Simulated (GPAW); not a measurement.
MoI:

```xyz
2
Lattice="0.0000 3.1789 3.1789 3.1789 0.0000 3.1789 3.1789 3.1789 0.0000" Properties=species:S:1:pos:R:3 pbc="T T T"
Mo    0.0000    0.0000    0.0000
I     4.7683    4.7683    4.7683
```

The cell was built by a generator and needn't be a form met in nature.

```yaml
Program: GPAW 26.7.0
Task: relaxation of cell and atoms
Functional: PBE
Potentials_or_basis: GPAW PAW data sets (gpaw-data 1.2.1)
Cutoff: 600 eV
Basis: pw
k_mesh: 7 × 7 × 7
Occupations: fermi-dirac, width 0.05 eV
Spin: no spin polarisation
```

At the start: pressure -6.9 GPa; volume 32.12 Å³/atom.

Q: How do energy, volume and symmetry change on relaxing?

A: Over 5 steps the energy falls by 91.5 meV/atom and the volume is 28.43 Å³/atom (-11.5 %); space group F-43m (No. 216, to 0.05 Å).

The path:
```csv
step,energy change (eV),largest force (eV/Å),pressure (GPa),volume (Å³)
1,0.0000,0.0000,-6.94,64.25
2,-0.0749,0.0000,-5.68,62.36
3,-0.1760,0.0000,1.85,55.59
4,-0.1828,0.0000,-0.27,57.04
5,-0.1830,0.0000,-0.01,56.85
```

Final structure:
```cif
data_structure
_symmetry_space_group_name_H-M 'P 1'
_symmetry_Int_Tables_number 1
_cell_length_a 4.3161
_cell_length_b 4.3161
_cell_length_c 4.3161
_cell_angle_alpha 60.000
_cell_angle_beta 60.000
_cell_angle_gamma 60.000
_cell_volume 56.85
loop_
_atom_site_label
_atom_site_type_symbol
_atom_site_fract_x
_atom_site_fract_y
_atom_site_fract_z
_atom_site_occupancy
Mo1 Mo 0.00000 0.00000 0.00000 1
I1 I 0.75000 0.75000 0.75000 1
```

Caveat: the real-space grid changes only in steps as the cell moves; an odd number of electrons without spin polarisation forces a metal; a magnetic or distorted state may lie lower.

Cost: the PBE cell relaxation behind this (2 atoms in its input) took 87 s on one thread of Arm Neoverse V1. The host was shared with other jobs, which can slow a run.
